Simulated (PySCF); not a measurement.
# P²⁺ at other levels of theory, part 2 of 2

PySCF 2.14.0; each run moves one setting of the base script, with the edits that it forces.

**5. TDHF**

Edit 3 changes step after the SCF: ccsd → tddft; number of roots: none → 5.

input.py

```python
from pyscf import gto, scf, tdscf

mol = gto.M(
    atom='P 0 0 0',
    basis='crenbl',
    ecp={'P': 'crenbl'},
    charge=2,
    spin=1,
    verbose=4,
)
mf = scf.UHF(mol)
mf.kernel()
td = tdscf.TDHF(mf)
td.nstates = 5
td.kernel()
td.analyze(verbose=3)
mf.dip_moment()
print('orbital energies (hartree):', [e[max(0, n-3):n+3].round(4) for e, n in zip(mf.mo_energy, mol.nelec)])
```

Started as:

```
$ OMP_NUM_THREADS=1 python input.py
```

Output:

```text
[... 35 set-up lines left out, the same as in an earlier log ...]
init E= 2.82313635519917

[... the frontier-level lines of each cycle are left out ...]

cycle= 1 E= -5.13978055719193  delta_E= -7.96  |g|= 0.452  |ddm|= 1.61
cycle= 2 E= -5.26200049697173  delta_E= -0.122  |g|= 0.0566  |ddm|= 0.82
cycle= 3 E= -5.26544083225854  delta_E= -0.00344  |g|= 0.00932  |ddm|= 0.16
cycle= 4 E= -5.26554958807559  delta_E= -0.000109  |g|= 0.00159  |ddm|= 0.028
cycle= 5 E= -5.26555280372924  delta_E= -3.22e-06  |g|= 5.23e-05  |ddm|= 0.00738
cycle= 6 E= -5.26555280629328  delta_E= -2.56e-09  |g|= 9.26e-06  |ddm|= 0.0002
cycle= 7 E= -5.26555280638483  delta_E= -9.16e-11  |g|= 1.04e-07  |ddm|= 3.65e-05
Extra cycle  E= -5.26555280638483  delta_E= -7.99e-15  |g|= 2.35e-08  |ddm|= 2.96e-07
converged SCF energy = -5.26555280638483  <S^2> = 0.75011197  2S+1 = 2.000112

******** <class 'pyscf.tdscf.uhf.TDHF'> for <class 'pyscf.scf.uhf.UHF'> ********
nstates = 5
deg_eia_thresh = 1.000e-03
wfnsym = None
conv_tol = 1e-05
eigh lindep = 1e-12
eigh level_shift = 0
eigh max_cycle = 100

Excitation energies (eV)
[3.02059031e-08 6.49449274e+00 6.49449274e+00 1.07409054e+01
 1.31804765e+01]

** Excitation energies and oscillator strengths **
Excited State   1:      0.00000 eV 41046346811.00 nm  f=0.0000
Excited State   2:      6.49449 eV    190.91 nm  f=0.0099
Excited State   3:      6.49449 eV    190.91 nm  f=0.0099
Excited State   4:     10.74091 eV    115.43 nm  f=0.3427
Excited State   5:     13.18048 eV     94.07 nm  f=0.5965

WARN: System has nonzero charge 2; the dipole moment is origin-dependent.
Location of origin: [0. 0. 0.]

Dipole moment(X, Y, Z, Debye):  0.00000, -0.00000,  0.00000
orbital energies (hartree): [array([-1.4729, -1.0842, -0.6904, -0.6904, -0.1703]), array([-1.3601, -0.6633, -0.6633, -0.6097])]
```

Run time: 0.7 s. Hardware: 1 thread of Intel Xeon Platinum 8488C, shared host.

Result: E(SCF) = -5.265553 Eh (no change), 7 cycles, ⟨S²⟩ = 0.750, excitations 0.00, 6.49, 6.49, 10.74, 13.18 eV.

The absorption lines that the run found.

```tsv
excitation energy (eV)	relative intensity
6.49	3
10.74	57
13.18	100
```

**6. Pbe (UKS)**

Edit 4 changes functional: none (Hartree–Fock) → pbe; SCF type: UHF → UKS; step after the SCF: ccsd → analyze.

input.py

```python
from pyscf import gto, dft

mol = gto.M(
    atom='P 0 0 0',
    basis='crenbl',
    ecp={'P': 'crenbl'},
    charge=2,
    spin=1,
    verbose=4,
)
mf = dft.UKS(mol, xc='pbe')
mf.kernel()
mf.mulliken_pop()
mf.dip_moment()
print('orbital energies (hartree):', [e[max(0, n-3):n+3].round(4) for e, n in zip(mf.mo_energy, mol.nelec)])
```

Started as:

```
$ OMP_NUM_THREADS=1 python input.py
```

Output:

```text
[... 36 set-up lines left out, the same as in an earlier log ...]
XC functionals = pbe
    J. P. Perdew, K. Burke, and M. Ernzerhof.,  Phys. Rev. Lett. 77, 3865 (1996)
    J. P. Perdew, K. Burke, and M. Ernzerhof.,  Phys. Rev. Lett. 78, 1396 (1997)
    J. P. Perdew, K. Burke, and M. Ernzerhof.,  Phys. Rev. Lett. 77, 3865 (1996)
    J. P. Perdew, K. Burke, and M. Ernzerhof.,  Phys. Rev. Lett. 78, 1396 (1997)
[... 11 set-up lines left out, the same as in an earlier log ...]
init E= 2.35059880291999

[... the frontier-level lines of each cycle are left out ...]

cycle= 1 E= -5.28023370470838  delta_E= -7.63  |g|= 0.246  |ddm|=  1.5
cycle= 2 E= -5.33971394306678  delta_E= -0.0595  |g|= 0.0381  |ddm|= 0.891
cycle= 3 E= -5.34090167976932  delta_E= -0.00119  |g|= 0.00074  |ddm|= 0.126
cycle= 4 E= -5.34090211441914  delta_E= -4.35e-07  |g|= 2.77e-05  |ddm|= 0.00287
cycle= 5 E= -5.34090211496631  delta_E= -5.47e-10  |g|= 5.1e-07  |ddm|= 9.41e-05
Extra cycle  E= -5.34090211497576  delta_E= -9.45e-12  |g|= 3.13e-07  |ddm|= 1.87e-05
converged SCF energy = -5.34090211497576  <S^2> = 0.75001467  2S+1 = 2.0000147
 ** Mulliken pop       alpha | beta **
pop of  0 P 3s       -0.00001 | -0.00001
pop of  0 P 4s       -0.13355 | -0.13258
pop of  0 P 5s        0.90627 | 0.89829
pop of  0 P 6s        0.22729 | 0.23430
pop of  0 P 3px      -0.00035 | -0.00000
pop of  0 P 3py      -0.00022 | 0.00000
pop of  0 P 3pz      -0.00013 | -0.00000
pop of  0 P 4px      -0.00406 | -0.00000
pop of  0 P 4py      -0.00247 | -0.00000
pop of  0 P 4pz      -0.00146 | -0.00000
pop of  0 P 5px       0.35667 | 0.00000
pop of  0 P 5py       0.21741 | 0.00000
pop of  0 P 5pz       0.12818 | 0.00000
pop of  0 P 6px       0.15563 | 0.00000
pop of  0 P 6py       0.09486 | -0.00000
pop of  0 P 6pz       0.05593 | 0.00000
In total             2.00000 | 1.00000
 ** Mulliken atomic charges   ( Nelec_alpha | Nelec_beta ) **
charge of  0P =      2.00000  (     2.00000      1.00000 )

WARN: System has nonzero charge 2; the dipole moment is origin-dependent.
Location of origin: [0. 0. 0.]

Dipole moment(X, Y, Z, Debye):  0.00000, -0.00000, -0.00000
orbital energies (hartree): [array([-1.2649, -0.9052, -0.8932, -0.8932, -0.325 ]), array([-1.22  , -0.8717, -0.8717, -0.8176])]
```

It took 0.65 s on 1 thread of Intel Xeon Platinum 8488C, shared host.

This run: E(SCF) = -5.340902 Eh, 5 cycles, ⟨S²⟩ = 0.750.

**7. EOM-EA**

Edit 5 changes step after the SCF: ccsd → eomea; number of roots: none → 3.

input.py

```python
from pyscf import gto, scf, cc

mol = gto.M(
    atom='P 0 0 0',
    basis='crenbl',
    ecp={'P': 'crenbl'},
    charge=2,
    spin=1,
    verbose=4,
)
mf = scf.UHF(mol)
mf.kernel()
mycc = cc.CCSD(mf)
mycc.kernel()
e = mycc.eaccsd(nroots=3)[0]
print('roots (eV) =', (e*27.211386).round(3))
mf.dip_moment()
print('orbital energies (hartree):', [e[max(0, n-3):n+3].round(4) for e, n in zip(mf.mo_energy, mol.nelec)])
```

Started as:

```
$ OMP_NUM_THREADS=1 python input.py
```

Output:

```text
[... 35 set-up lines left out, the same as in an earlier log ...]
init E= 2.82313635519917

[... the frontier-level lines of each cycle are left out ...]

cycle= 1 E= -5.13978055719193  delta_E= -7.96  |g|= 0.452  |ddm|= 1.61
cycle= 2 E= -5.26200049697173  delta_E= -0.122  |g|= 0.0566  |ddm|= 0.82
cycle= 3 E= -5.26544083225854  delta_E= -0.00344  |g|= 0.00932  |ddm|= 0.16
cycle= 4 E= -5.26554958807559  delta_E= -0.000109  |g|= 0.00159  |ddm|= 0.028
cycle= 5 E= -5.26555280372924  delta_E= -3.22e-06  |g|= 5.23e-05  |ddm|= 0.00738
cycle= 6 E= -5.26555280629328  delta_E= -2.56e-09  |g|= 9.26e-06  |ddm|= 0.0002
cycle= 7 E= -5.26555280638483  delta_E= -9.16e-11  |g|= 1.04e-07  |ddm|= 3.65e-05
Extra cycle  E= -5.26555280638483  delta_E= -7.99e-15  |g|= 2.35e-08  |ddm|= 2.96e-07
converged SCF energy = -5.26555280638483  <S^2> = 0.75011197  2S+1 = 2.000112

******** <class 'pyscf.cc.uccsd.UCCSD'> ********
CC2 = 0
CCSD nocc = (np.int64(2), np.int64(1)), nmo = (16, 16)
max_cycle = 50
direct = 0
conv_tol = 1e-07
conv_tol_normt = 1e-06
diis_space = 6
diis_start_cycle = 0
diis_start_energy_diff = 1e+09
Init t2, MP2 energy = -0.0215811649434606
Init E_corr(UCCSD) = -0.021581164943461
cycle = 1  E_corr(UCCSD) = -0.0297869728716926  dE = -0.00820580793  norm(t1,t2) = 0.045678
cycle = 2  E_corr(UCCSD) = -0.0329791279570609  dE = -0.00319215509  norm(t1,t2) = 0.018611
cycle = 3  E_corr(UCCSD) = -0.0350884402879292  dE = -0.00210931233  norm(t1,t2) = 0.00755647
cycle = 4  E_corr(UCCSD) = -0.0350644906467176  dE = 2.39496412e-05  norm(t1,t2) = 0.000199776
cycle = 5  E_corr(UCCSD) = -0.0350699514987857  dE = -5.46085207e-06  norm(t1,t2) = 2.59723e-05
cycle = 6  E_corr(UCCSD) = -0.0350678629833515  dE = 2.08851543e-06  norm(t1,t2) = 6.26238e-06
cycle = 7  E_corr(UCCSD) = -0.0350685063815884  dE = -6.43398237e-07  norm(t1,t2) = 2.17697e-06
cycle = 8  E_corr(UCCSD) = -0.0350684476989862  dE = 5.86826022e-08  norm(t1,t2) = 2.43942e-07
UCCSD converged
E(UCCSD) = -5.300621254083821  E_corr = -0.03506844769898621

******** <class 'pyscf.cc.eom_uccsd.EOMEA'> ********
max_space = 20
max_cycle = 50
conv_tol = 1e-07
partition = None
EOM-CCSD root 0 E = -0.6932529585319517  qpwt = 0.981307  conv = True
EOM-CCSD root 1 E = -0.6932529585319509  qpwt = 0.981307  conv = True
EOM-CCSD root 2 E = -0.6681548430765689  qpwt = 4.65455e-15  conv = True
roots (eV) = [-18.864 -18.864 -18.181]

WARN: System has nonzero charge 2; the dipole moment is origin-dependent.
Location of origin: [0. 0. 0.]

Dipole moment(X, Y, Z, Debye):  0.00000, -0.00000,  0.00000
orbital energies (hartree): [array([-1.4729, -1.0842, -0.6904, -0.6904, -0.1703]), array([-1.3601, -0.6633, -0.6633, -0.6097])]
```

It took 0.71 s on 1 thread of Intel Xeon Platinum 8488C, shared host.

Outcome: E(SCF) = -5.265553 Eh (no change), 7 cycles, E(CCSD) − E(SCF) = -0.03507 Eh, ⟨S²⟩ = 0.750, attachment roots -18.864, -18.864, -18.181 eV.

Positive EA roots mean that the added electron is unbound.

**8. Population analysis**

Edit 6 changes step after the SCF: ccsd → analyze.

input.py

```python
from pyscf import gto, scf

mol = gto.M(
    atom='P 0 0 0',
    basis='crenbl',
    ecp={'P': 'crenbl'},
    charge=2,
    spin=1,
    verbose=4,
)
mf = scf.UHF(mol)
mf.kernel()
mf.mulliken_pop()
mf.dip_moment()
print('orbital energies (hartree):', [e[max(0, n-3):n+3].round(4) for e, n in zip(mf.mo_energy, mol.nelec)])
```

Started as:

```
$ OMP_NUM_THREADS=1 python input.py
```

Output:

```text
[... 35 set-up lines left out, the same as in an earlier log ...]
init E= 2.82313635519917

[... the frontier-level lines of each cycle are left out ...]

cycle= 1 E= -5.13978055719193  delta_E= -7.96  |g|= 0.452  |ddm|= 1.61
cycle= 2 E= -5.26200049697173  delta_E= -0.122  |g|= 0.0566  |ddm|= 0.82
cycle= 3 E= -5.26544083225854  delta_E= -0.00344  |g|= 0.00932  |ddm|= 0.16
cycle= 4 E= -5.26554958807559  delta_E= -0.000109  |g|= 0.00159  |ddm|= 0.028
cycle= 5 E= -5.26555280372924  delta_E= -3.22e-06  |g|= 5.23e-05  |ddm|= 0.00738
cycle= 6 E= -5.26555280629328  delta_E= -2.56e-09  |g|= 9.26e-06  |ddm|= 0.0002
cycle= 7 E= -5.26555280638483  delta_E= -9.16e-11  |g|= 1.04e-07  |ddm|= 3.65e-05
Extra cycle  E= -5.26555280638483  delta_E= -7.99e-15  |g|= 2.35e-08  |ddm|= 2.96e-07
converged SCF energy = -5.26555280638483  <S^2> = 0.75011197  2S+1 = 2.000112
 ** Mulliken pop       alpha | beta **
pop of  0 P 3s       -0.00003 | -0.00004
pop of  0 P 4s       -0.13048 | -0.12766
pop of  0 P 5s        0.88712 | 0.86467
pop of  0 P 6s        0.24339 | 0.26303
pop of  0 P 3px      -0.00040 | 0.00000
pop of  0 P 3py      -0.00034 | 0.00000
pop of  0 P 3pz      -0.00002 | -0.00000
pop of  0 P 4px      -0.00369 | -0.00000
pop of  0 P 4py      -0.00316 | -0.00000
pop of  0 P 4pz      -0.00017 | 0.00000
pop of  0 P 5px       0.36612 | 0.00000
pop of  0 P 5py       0.31405 | 0.00000
pop of  0 P 5pz       0.01640 | -0.00000
pop of  0 P 6px       0.16358 | 0.00000
pop of  0 P 6py       0.14031 | 0.00000
pop of  0 P 6pz       0.00733 | 0.00000
In total             2.00000 | 1.00000
 ** Mulliken atomic charges   ( Nelec_alpha | Nelec_beta ) **
charge of  0P =      2.00000  (     2.00000      1.00000 )

WARN: System has nonzero charge 2; the dipole moment is origin-dependent.
Location of origin: [0. 0. 0.]

Dipole moment(X, Y, Z, Debye):  0.00000, -0.00000,  0.00000
orbital energies (hartree): [array([-1.4729, -1.0842, -0.6904, -0.6904, -0.1703]), array([-1.3601, -0.6633, -0.6633, -0.6097])]
```

Wall time 0.5 s (1 thread of Intel Xeon Platinum 8488C, shared host).

Outcome: E(SCF) = -5.265553 Eh (no change), 7 cycles, ⟨S²⟩ = 0.750.

**9. Side by side**

The summary covers parts 1 to 2.

| run | E(SCF) (hartree) | from base (eV) | cycles | gap, α spin (eV) | after the SCF |
| --- | --- | --- | --- | --- | --- |
| base | -5.265553 | 0 | 7 | 10.72 | CCSD correlation -0.954 eV |
| m06 (UKS) | -5.347953 | not comparable | 18 | 4.60 | n/a |
| x3lyp (UKS) | -5.335557 | not comparable | 6 | 2.66 | n/a |
| TDHF | -5.265553 | 0.0000 | 7 | 10.72 | lowest root found 0.00 eV |
| pbe (UKS) | -5.340902 | not comparable | 5 | 0.33 | n/a |
| EOM-EA | -5.265553 | 0.0000 | 7 | 10.72 | CCSD correlation -0.954 eV, first root -18.86 eV |
| population analysis | -5.265553 | 0.0000 | 7 | 10.72 | n/a |

Wall time on 1 thread of Intel Xeon Platinum 8488C, shared host, start-up included: base 0.57 s; m06 (UKS) 1.3 s; x3lyp (UKS) 0.81 s; TDHF 0.7 s; pbe (UKS) 0.65 s; EOM-EA 0.71 s; population analysis 0.5 s.

What this shows: The α-spin gap between the frontier levels is 0.3 eV with pbe (0 % exact exchange) and 4.6 eV with m06 (27 %): exact exchange opens it. Total energies of different functionals can't be compared with each other; differences within one functional can.
